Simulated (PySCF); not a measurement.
# One shape, several levels: BH2Br (SMILES [H]B([H])Br)

Aim: a comparison of 6 runs (B3LYP/STO-3G, SVWN5/STO-3G, wB97X-V/STO-3G, BCCD(T)/STO-3G, NEVPT2(2,2)/STO-3G, CISD/STO-3G) of BH2Br. Input form: a Python script.

Program for the calculation: PySCF 2.14.0.

3 further runs of the same task are left out: 3 set aside as unsound or not needed.

## 1. The system as given

BH2Br: 4 atoms, total charge 0, spin state singlet. As SMILES, `[H]B([H])Br`. The B1–H2 distance was set to 1.404 Å, away from the relaxed value.

Bond lengths: B1–Br4 1.842 Å, B1–H3 1.170 Å. Angles: H3–B1–Br4 119.1°. A long bond or contact: B1–H2 1.404 Å.

## 2. The energy at B3LYP/STO-3G (run 1)

Input file input.xyz:

```xyz
4

B     -0.142745     0.159291    -0.003570
H      1.259830     0.109070     0.015270
H     -0.723915     1.174121    -0.022260
Br    -1.094525    -1.417369     0.001140
```

Input file job.py:

```python
from pyscf import gto, dft

system = gto.M(
    atom='input.xyz',
    max_memory=1860,
    basis='sto-3g',
    spin=0,
    verbose=3,
)

calc0 = dft.RKS(system, xc='b3lyp')
calc0.conv_tol = 1e-10
calc0.grids.level = 5
calc0.kernel()
if not calc0.converged:
    calc0 = calc0.newton().run(calc0.mo_coeff, calc0.mo_occ)

energy = calc0.e_tot
print('E(%s) = %.9f' % ('B3LYP', energy))
```

Started as:

```bash
$ OMP_NUM_THREADS=1 python job.py
```

Output:

```text
converged SCF energy = -2571.72794519528
E(B3LYP) = -2571.727945195
```

It took 2.4 s on 1 thread of Arm Neoverse V2, shared host; peak memory 0.22 GiB.

## 3. A single-point energy at SVWN5/STO-3G (run 2)

input.xyz: that of step 2 with these lines changed.

```diff
@@ -1,3 +1,3 @@
 4
-
+BBrH2
 B     -0.142745     0.159291    -0.003570
```

Input file input.py:

```python
from pyscf import gto, dft

mol = gto.M(
    atom='input.xyz',
    spin=0,
    max_memory=1860,
    verbose=3,
    basis='sto-3g',
)

mf = dft.RKS(mol)
mf.xc = 'svwn'
mf.conv_tol = 1e-10
mf.grids.level = 5
mf.kernel()
if not mf.converged:
    mf = mf.newton().run(mf.mo_coeff, mf.mo_occ)

energy = mf.e_tot
print(f'total energy: {energy:.8f} hartree')
```

Started as:

```bash
$ OMP_NUM_THREADS=1 python input.py
```

Output:

```text
converged SCF energy = -2567.66243999747
total energy: -2567.66244000 hartree
```

It took 1.5 s on 1 thread of Arm Neoverse V2, shared host; peak memory 0.14 GiB.

Runs 3 to 4 aren't shown in full; the table further down has their settings and results.

## 4. A single-point energy at NEVPT2(2,2)/STO-3G (run 5)

Input file calc.py:

```python
import numpy
from pyscf import gto, scf, mp, mcscf, mrpt

mol = gto.M(
    atom='''
B     -0.269749     0.301016    -0.006746
H      2.380734     0.206112     0.028856
H     -1.368001     2.218767    -0.042065
Br    -2.068352    -2.678439     0.002154
''',
    spin=0,
    basis='sto-3g',
    unit='bohr',
    max_memory=1860,
    verbose=4,
)

mf = mol.RHF()
mf.conv_tol = 1e-10
mf.kernel()
if not mf.converged:
    mf = mf.newton().run(mf.mo_coeff, mf.mo_occ)

pt = mp.MP2(scf.addons.convert_to_uhf(mf)).run()
noons, natorbs = mcscf.addons.make_natural_orbitals(pt)
print('natural occupations', numpy.round(noons[:40], 4))
cas = mcscf.CASSCF(mf, 2, 2)
cas.fix_spin_(ss=0.0)
cas.natorb = True
cas.kernel(natorbs)
e_pt2 = mrpt.NEVPT(cas).kernel()
etot = cas.e_tot + e_pt2
print('E(%s) = %.9f' % ('NEVPT2', etot))
```

Started as:

```bash
$ OMP_NUM_THREADS=1 python calc.py
```

Output:

```text
PySCF version 2.14.0

[INPUT] num. atoms = 4
[INPUT] num. electrons = 42
[INPUT] charge = 0
[INPUT] spin (= nelec alpha-beta = 2S) = 0
[INPUT] symmetry False subgroup None
[INPUT] Mole.unit = bohr
[INPUT] Symbol           X                Y                Z      unit          X                Y                Z       unit  Magmom
[INPUT]  1 B     -0.142745023468   0.159290807322  -0.003569829465 AA   -0.269749000000   0.301016000000  -0.006746000000 Bohr   0.0
[INPUT]  2 H      1.259830178062   0.109069773297   0.015269937598 AA    2.380734000000   0.206112000000   0.028856000000 Bohr   0.0
[INPUT]  3 H     -0.723914953716   1.174120932741  -0.022259839377 AA   -1.368001000000   2.218767000000  -0.042065000000 Bohr   0.0
[INPUT]  4 Br    -1.094524742561  -1.417368879639   0.001139847712 AA   -2.068352000000  -2.678439000000   0.002154000000 Bohr   0.0

nuclear repulsion = 68.3412902891384
number of shells = 13
number of NR pGTOs = 75
number of NR cGTOs = 25
basis = sto-3g
ecp = {}

[... 35 lines left out ...]
converged SCF energy = -2570.18811196059
[... 33 lines left out ...]
sorting_mo_energy = False
[... 20 lines left out ...]
1-step CASSCF converged in   3 macro ( 26 JK   7 micro) steps
[... 2 lines left out ...]
Natural orbital (expansion on meta-Lowdin AOs) in CAS space
[... 11 lines left out ...]
CASSCF energy = -2570.21048267440
[... 2 lines left out ...]
******** <class 'pyscf.mrpt.nevpt2.NEVPT'> ********
NEVPT2 (1e+1e, 2o), ncore = 20, nvir = 3
root = 0
Natural occ [1.96363741 0.03636259]
Natural orbital (expansion on meta-Lowdin AOs) in CAS space
               #1        #2
0 B 1s           0.00657   0.00939
0 B 2s          -0.35897  -0.44013
0 B 2px         -0.57416  -0.56514
[... 21 lines of this table left out ...]
3 Br 3dx2-y2     0.00317   0.00406
<CAS-nat-orb|mo-hf>  21     18      -0.66749382
<CAS-nat-orb|mo-hf>  21     19       0.49790681
<CAS-nat-orb|mo-hf>  21     21       0.41241039
<CAS-nat-orb|mo-hf>  22     23      -0.57476305
<CAS-nat-orb|mo-hf>  22     24      -0.80886471
Sr    (-1)',   E = 0.00000000000942
Si    (+1)',   E = -0.00000000310390
Sijrs (0)  ,   E = -0.02907849630410
Sijr  (+1) ,   E = -0.00232148911732
Srsi  (-1) ,   E = -0.00143270726657
Srs   (-2) ,   E = -0.00044456893888
Sij   (+2) ,   E = -0.00019704462112
Sir   (0)' ,   E = -0.00347018562157
Nevpt2 Energy = -0.036944494964036
E(NEVPT2) = -2570.247427169
```

Run time: 0.76 s. Hardware: 1 thread of Arm Neoverse V2, shared host; peak memory 0.12 GiB.

## 5. A single-point energy at CISD/STO-3G (run 6)

Input file job.py:

```python
from pyscf import gto, ci

molecule = gto.M(
    atom='''
B     -0.269749     0.301016    -0.006746
H      2.380734     0.206112     0.028856
H     -1.368001     2.218767    -0.042065
Br    -2.068352    -2.678439     0.002154
''',
    basis='sto-3g',
    charge=0,
    spin=0,
    verbose=3,
    max_memory=1860,
    unit='bohr',
)

mf = molecule.RHF()
mf.conv_tol = 1e-10
mf.kernel()
if not mf.converged:
    mf = mf.newton().run(mf.mo_coeff, mf.mo_occ)

cisd = ci.CISD(mf, frozen=10)
cisd.kernel()
e_tot = cisd.e_tot
print(f'total energy: {e_tot:.8f} hartree')
```

Started as:

```bash
$ OMP_NUM_THREADS=1 python job.py
```

Output:

```text
converged SCF energy = -2570.18811196059
E(RCISD) = -2570.255478929449  E_corr = -0.06736696886087334
total energy: -2570.25547893 hartree
```

It took 0.6 s on 1 thread of Arm Neoverse V2, shared host; peak memory 0.12 GiB.

## 6. All runs side by side

```csv
run,level,nlc grid,integration grid,energy (Eh),dipole moment (D) of the reference,HOMO energy (eV),LUMO energy (eV),wall time
1,B3LYP/STO-3G,–,5,-2571.727945,0.15,-5.43,1.01,2.4 s
2,SVWN5/STO-3G,–,5,-2567.662440,0.25,-4.27,-0.03,1.5 s
3,wB97X-V/STO-3G,1,5,-2571.563709,0.20,-8.08,3.76,12 s
4,BCCD(T)/STO-3G,–,–,-2570.258995,–,–,–,0.84 s
5,"NEVPT2(2,2)/STO-3G",–,–,-2570.247427,0.67,-8.67,6.12,0.76 s
6,CISD/STO-3G,–,–,-2570.255479,0.67,-8.67,6.12,0.6 s
```

## 7. What came out

| quantity | value |
| --- | --- |
| run 6: total energy | -2570.25548 Eh |
| run 6: dipole moment (Hartree–Fock density) | 0.67 D |
| run 6: HOMO energy (Hartree–Fock orbitals) | -8.67 eV |
| run 6: LUMO energy (Hartree–Fock orbitals) | 6.12 eV |
| run 6: HOMO–LUMO gap (Hartree–Fock orbitals) | 14.78 eV |
| run 6: correlation energy (10 core orbitals frozen) | -67.4 mEh |

**Reading.** Over runs 1, 2, 3 the dipole moment (its size) runs from 0.15 D (B3LYP/STO-3G) to 0.25 D (SVWN5/STO-3G). Over runs 1, 2, 3 the HOMO–LUMO gap runs from 4.24 eV (SVWN5/STO-3G) to 11.84 eV (wB97X-V/STO-3G). Totals of different functionals can't be ranked against each other. In runs 1, 2, 3, 4, 5, 6 the basis is minimal, so the values are rough. All runs together took 18 s, the longest 12 s.
